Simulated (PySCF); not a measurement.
# P²⁺ at other levels of theory, part 2 of 2

PySCF 2.14.0; each run moves one setting of the base script, with the edits that it forces.

**7. NEVPT2 (ROHF)**

Run 5 changes step after the SCF: ccsd → nevpt2; SCF type: UHF → ROHF; active space: none → 1 electrons in 6 orbitals.

input.py reads:

```python
from pyscf import gto, scf, mcscf, mrpt

mol = gto.M(
    atom='P 0 0 0',
    basis='crenbl',
    ecp={'P': 'crenbl'},
    charge=2,
    spin=1,
    verbose=4,
)
mf = scf.ROHF(mol)
mf.kernel()
mc = mcscf.CASSCF(mf, 6, 1)
mc.kernel()
mc.analyze()
mrpt.NEVPT(mc).kernel()
mf.dip_moment()
print('orbital energies (hartree):', mf.mo_energy[..., max(0, mol.nelec[1]-3):mol.nelec[0]+3].round(4))
```

Command:

```console
OMP_NUM_THREADS=1 python input.py
```

What it wrote:

```text
[... 19 set-up lines left out, the same as in an earlier log ...]
******** <class 'pyscf.scf.rohf.ROHF'> ********
method = ROHF
[... 12 set-up lines left out, the same as in an earlier log ...]
num. doubly occ = 1  num. singly occ = 1
[... 1 set-up line left out, the same as in an earlier log ...]
init E= 2.82313635519917

WARN: HOMO -0.172181295288464 >= LUMO -0.172181295288474

cycle= 1 E= -5.13978055719192  delta_E= -7.96  |g|= 0.603  |ddm|= 1.61
  HOMO = -0.926183350700847  LUMO = -0.762447300822875  gap/eV = 4.45548
cycle= 2 E= -5.26414487415421  delta_E= -0.124  |g|= 0.0505  |ddm|= 0.85
  HOMO = -0.843973125322653  LUMO = -0.679458316298071  gap/eV = 4.47668
cycle= 3 E= -5.26548897780336  delta_E= -0.00134  |g|= 0.00463  |ddm|= 0.127
  HOMO = -0.839574058528854  LUMO = -0.676614533856187  gap/eV = 4.43435
cycle= 4 E= -5.2654996938037  delta_E= -1.07e-05  |g|= 0.000381  |ddm|= 0.0134
  HOMO = -0.840014418643781  LUMO = -0.676811947913558  gap/eV = 4.44097
cycle= 5 E= -5.26549978026851  delta_E= -8.65e-08  |g|= 1.88e-05  |ddm|= 0.000979
  HOMO = -0.840011668263185  LUMO = -0.676822356840672  gap/eV = 4.44061
cycle= 6 E= -5.26549978059081  delta_E= -3.22e-10  |g|= 2.52e-07  |ddm|= 5.17e-05
  HOMO = -0.840011626503353  LUMO = -0.676822513213564  gap/eV = 4.44060
Extra cycle  E= -5.26549978059088  delta_E= -6.48e-14  |g|= 5.35e-08  |ddm|= 5.8e-07
converged SCF energy = -5.26549978059088

******** <class 'pyscf.mcscf.mc1step.CASSCF'> ********
CAS (1e+0e, 6o), ncore = 1, nvir = 9
max_cycle_macro = 50
max_cycle_micro = 4
conv_tol = 1e-07
conv_tol_grad = None
orbital rotation max_stepsize = 0.02
orbital rotation threshold for CI restart = 0.01
augmented hessian ah_max_cycle = 30
augmented hessian ah_conv_tol = 1e-12
augmented hessian ah_linear dependence = 1e-14
augmented hessian ah_level shift = 1e-08
augmented hessian ah_start_tol = 2.5
augmented hessian ah_start_cycle = 3
augmented hessian ah_grad_trust_region = 3
kf_trust_region = 3
kf_interval = 4
ci_response_space = 4
ci_grad_trust_region = 3
with_dep4 0
natorb = False
canonicalization = True
sorting_mo_energy = False
ao2mo_level = 2
internal_rotation = False
******** <class 'pyscf.fci.direct_spin1.FCISolver'> ********
max. cycles = 50
conv_tol = 1e-08
davidson only = False
linear dependence = 1e-12
level shift = 0.001
max iter space = 12
nroots = 1
pspace_size = 400
spin = None
CASCI E = -5.26549978059088  S^2 = 0.7500000
Set conv_tol_grad to 0.000316228
macro iter   1 (  1 JK    1 micro), CASSCF E = -5.26549978059088  dE =  0.00000000e+00  S^2 = 0.7500000
               |grad[o]|=5.35e-08  |grad[c]|=3.83e-17  |ddm|=    0  |maxRot[o]|=    0
1-step CASSCF converged in   1 macro (  1 JK   1 micro) steps
CASSCF canonicalization
Density matrix diagonal elements [1.00000000e+00 8.17470442e-22 6.25956918e-23 3.67381365e-33
 1.01825743e-23 1.17611858e-24]
CASSCF energy = -5.26549978059088
CASCI E = -5.26549978059088  E(CI) = -1.08402360123987  S^2 = 0.7500000
Natural occ [ 1.00000000e+00  5.64237285e-37  1.19091732e-38 -4.86910063e-51
 -8.30796920e-40 -9.76471707e-40]
Natural orbital (expansion on meta-Lowdin AOs) in CAS space
               #1        #2        #3        #4        #5
0 P 3s          -0.00000  -0.00000  -0.00000  -0.20032   0.00000
0 P 4s          -0.00000  -0.00000  -0.00001  -0.78640   0.00000
0 P 5s          -0.00000   0.00000   0.00000   0.38729  -0.00000
0 P 6s           0.00000  -0.00000  -0.00000  -0.43755   0.00000
0 P 3px         -0.02707   0.00336   0.21787  -0.00000  -0.11251
0 P 3py         -0.14587   0.18163  -0.00779   0.00000   0.14434
0 P 3pz          0.74658   0.60363   0.07069  -0.00000  -0.09997
0 P 4px         -0.11069   0.01392   0.96129  -0.00001  -0.00354
0 P 4py         -0.59648   0.74851  -0.09034  -0.00000  -0.12263
0 P 4pz          0.19732   0.15899   0.05240   0.00000   0.43322
0 P 5px         -0.01734   0.00214   0.09699  -0.00000  -0.39810
0 P 5py         -0.09344   0.11819   0.03605   0.00000   0.60052
0 P 5pz         -0.06652  -0.05326   0.01029   0.00000   0.23364
0 P 6px          0.00036   0.00000   0.02919  -0.00000   0.22497
0 P 6py          0.00194  -0.00142  -0.02830  -0.00000  -0.35056
0 P 6pz         -0.01262  -0.00880   0.00483   0.00000   0.08115
               #6
0 P 3s          -0.00000
0 P 4s          -0.00000
0 P 5s           0.00000
0 P 6s          -0.00000
0 P 3px         -0.17914
0 P 3py         -0.05936
0 P 3pz          0.06610
0 P 4px          0.13485
0 P 4py          0.05642
0 P 4pz         -0.31926
0 P 5px         -0.73305
0 P 5py         -0.25120
0 P 5pz         -0.17054
0 P 6px          0.42663
0 P 6py          0.14709
0 P 6pz         -0.05935
<mo_coeff-mcscf|mo_coeff-hf>  1      1        1.00000000
<mo_coeff-mcscf|mo_coeff-hf>  2      2        1.00000000
<mo_coeff-mcscf|mo_coeff-hf>  3      3        1.00000000
<mo_coeff-mcscf|mo_coeff-hf>  4      4        1.00000000
<mo_coeff-mcscf|mo_coeff-hf>  5      5        1.00000000
<mo_coeff-mcscf|mo_coeff-hf>  6      6        1.00000000
<mo_coeff-mcscf|mo_coeff-hf>  7      7        1.00000000
<mo_coeff-mcscf|mo_coeff-hf>  8      8        1.00000000
<mo_coeff-mcscf|mo_coeff-hf>  9      10       0.94193757
<mo_coeff-mcscf|mo_coeff-hf>  10     9        0.94193757
<mo_coeff-mcscf|mo_coeff-hf>  11     11       1.00000000
<mo_coeff-mcscf|mo_coeff-hf>  12     12       1.00000000
<mo_coeff-mcscf|mo_coeff-hf>  13     13       0.97773429
<mo_coeff-mcscf|mo_coeff-hf>  14     14       0.97773429
<mo_coeff-mcscf|mo_coeff-hf>  15     15       1.00000000
<mo_coeff-mcscf|mo_coeff-hf>  16     16       1.00000000
** Largest CI components **
  [alpha occ-orbitals] [beta occ-orbitals]            CI coefficient
  [0]                  []                              1.000000000000
 ** Mulliken pop on meta-lowdin orthogonal AOs  **
 ** Mulliken pop  **
pop of  0 P 3s            1.58400
pop of  0 P 4s            0.00926
pop of  0 P 5s            0.35881
pop of  0 P 6s            0.04793
pop of  0 P 3px           0.00073
pop of  0 P 3py           0.02128
pop of  0 P 3pz           0.55739
pop of  0 P 4px           0.01225
pop of  0 P 4py           0.35579
pop of  0 P 4pz           0.03894
pop of  0 P 5px           0.00030
pop of  0 P 5py           0.00873
pop of  0 P 5pz           0.00443
pop of  0 P 6px           0.00000
pop of  0 P 6py           0.00000
pop of  0 P 6pz           0.00016
 ** Mulliken atomic charges  **
charge of    0P =      2.00000
Mulliken spin population analysis on meta-Lowdin AOs:
 ** Mulliken pop on meta-lowdin orthogonal AOs  **
 ** Mulliken pop  **
pop of  0 P 3s            0.00000
pop of  0 P 4s            0.00000
pop of  0 P 5s            0.00000
pop of  0 P 6s            0.00000
pop of  0 P 3px           0.00073
pop of  0 P 3py           0.02128
pop of  0 P 3pz           0.55739
pop of  0 P 4px           0.01225
pop of  0 P 4py           0.35579
pop of  0 P 4pz           0.03894
pop of  0 P 5px           0.00030
pop of  0 P 5py           0.00873
pop of  0 P 5pz           0.00443
pop of  0 P 6px           0.00000
pop of  0 P 6py           0.00000
pop of  0 P 6pz           0.00016
 ** Mulliken atomic charges  **
charge of    0P =      4.00000
spop of 0 P 3s          0.00000
spop of 0 P 4s          0.00000
spop of 0 P 5s          0.00000
spop of 0 P 6s          0.00000
spop of 0 P 3px         0.00073
spop of 0 P 3py         0.02128
spop of 0 P 3pz         0.55739
spop of 0 P 4px         0.01225
spop of 0 P 4py         0.35579
spop of 0 P 4pz         0.03894
spop of 0 P 5px         0.00030
spop of 0 P 5py         0.00873
spop of 0 P 5pz         0.00443
spop of 0 P 6px         0.00000
spop of 0 P 6py         0.00000
spop of 0 P 6pz         0.00016
Mulliken atomic spins:
spin of  0P =      1.00000

******** <class 'pyscf.mrpt.nevpt2.NEVPT'> ********
NEVPT2 (1e+0e, 6o), ncore = 1, nvir = 9
root = 0

WARN: Active orbitals [1 2 3 4 5] (occs = [ 5.64237285e-37  1.19091732e-38 -4.86910063e-51 -8.30796920e-40
 -9.76471707e-40]) are canonicalized with external orbitals

Natural occ [ 1.00000000e+00  5.64237285e-37  1.19091732e-38 -4.86910063e-51
 -8.30796920e-40 -9.76471707e-40]
Natural orbital (expansion on meta-Lowdin AOs) in CAS space
               #1        #2        #3        #4        #5
0 P 3s          -0.00000   0.00000  -0.00000  -0.20032  -0.00000
0 P 4s          -0.00000  -0.00000  -0.00000  -0.78640  -0.00000
0 P 5s          -0.00000   0.00000   0.00000   0.38729   0.00000
0 P 6s           0.00000  -0.00000  -0.00000  -0.43755  -0.00000
0 P 3px         -0.02707   0.02247   0.20665   0.00000  -0.22139
0 P 3py         -0.14587   0.16071  -0.03265   0.00000   0.01422
0 P 3pz          0.74658   0.61739   0.02134  -0.00000   0.00701
0 P 4px         -0.11069   0.10468   0.96259  -0.00000   0.07020
0 P 4py         -0.59648   0.74864  -0.15208   0.00000  -0.00451
0 P 4pz          0.19732   0.09823   0.00340   0.00000  -0.08484
0 P 5px         -0.01734   0.00610   0.05611   0.00000  -0.83785
0 P 5py         -0.09344   0.04363  -0.00886   0.00000   0.05380
0 P 5pz         -0.06652  -0.08597  -0.00297   0.00000  -0.04303
0 P 6px          0.00036   0.00570   0.05244  -0.00000   0.48028
0 P 6py          0.00194   0.04078  -0.00828  -0.00000  -0.03084
0 P 6pz         -0.01262  -0.02016  -0.00070   0.00000  -0.01514
               #6
0 P 3s           0.00000
0 P 4s           0.00000
0 P 5s          -0.00000
0 P 6s           0.00000
0 P 3px         -0.00235
0 P 3py          0.17410
0 P 3pz         -0.04534
0 P 4px          0.00075
0 P 4py         -0.05520
0 P 4pz          0.54843
0 P 5px         -0.00890
0 P 5py          0.65888
0 P 5pz          0.27815
0 P 6px          0.00510
0 P 6py         -0.37769
0 P 6pz          0.09784
<CAS-nat-orb|mo-hf>  2      2        1.00000000
<CAS-nat-orb|mo-hf>  3      3        0.93459036
<CAS-nat-orb|mo-hf>  4      4        0.93459036
<CAS-nat-orb|mo-hf>  5      5        1.00000000
<CAS-nat-orb|mo-hf>  6      7        0.93859785
<CAS-nat-orb|mo-hf>  7      6       -0.93859785
Sr    (-1)',   E = -0.00000000000000
Si    (+1)',   E = -0.00009854687538
Sijrs (0)  ,   E = -0.00032123107075
Sijr  (+1) ,   E = -0.00072968934768
Srsi  (-1) ,   E = -0.00010780127169
Srs   (-2) ,   E = -0.00000000000000
Sij   (+2) ,   E = -0.01361959909828
Sir   (0)' ,   E = -0.00119972276690
Nevpt2 Energy = -0.016076590430679

WARN: System has nonzero charge 2; the dipole moment is origin-dependent.
Location of origin: [0. 0. 0.]

Dipole moment(X, Y, Z, Debye):  0.00000, -0.00000,  0.00000
orbital energies (hartree): [-1.4165 -0.84   -0.6768 -0.6768 -0.1608]
```

Run time: 0.77 s. Hardware: 1 thread of Intel Xeon Platinum 8488C, shared host.

Outcome: E(SCF) = -5.265500 Eh (+0.0014 eV from the base), 6 cycles, E(CAS) − E(SCF) = 0.00000 Eh, NEVPT2 = -0.01608 Eh.

Natural occupations of the active orbitals: 1.00, 0.00, 0.00, 0.00, 0.00, 0.00. All lie within 0.1 of a whole number.

**8. Side by side**

The summary covers parts 1 to 2.

```
          run  E(SCF) (hartree)  from base (eV)  cycles  gap, α spin (eV)                                                                 after the SCF
         base         -5.265553               0       7             10.72                                                    CCSD correlation -0.954 eV
         TDHF         -5.265553          0.0000       7             10.72                                                     lowest root found 6.49 eV
          MP2         -5.265553          0.0000       7             10.72                                                     MP2 correlation -0.587 eV
          TDA         -5.265553          0.0000       7             10.72                                                     lowest root found 7.19 eV
 pw6b95 (UKS)         -5.336154  not comparable       6              3.12                                                                           n/a
NEVPT2 (ROHF)         -5.265500         +0.0014       6               n/a  NEVPT2 correlation -0.437 eV (from the SCF energy, the CASSCF gain included)
```

Wall time on 1 thread of Intel Xeon Platinum 8488C, shared host, start-up included: base 0.57 s; TDHF 0.64 s; MP2 0.63 s; TDA 0.57 s; pw6b95 (UKS) 0.82 s; NEVPT2 (ROHF) 0.77 s.

In words: On the same reference and core, CCSD gains 0.95 eV in 0.57 s; MP2 reaches 62 % of that in 0.63 s. A lower total energy from another functional means nothing by itself.
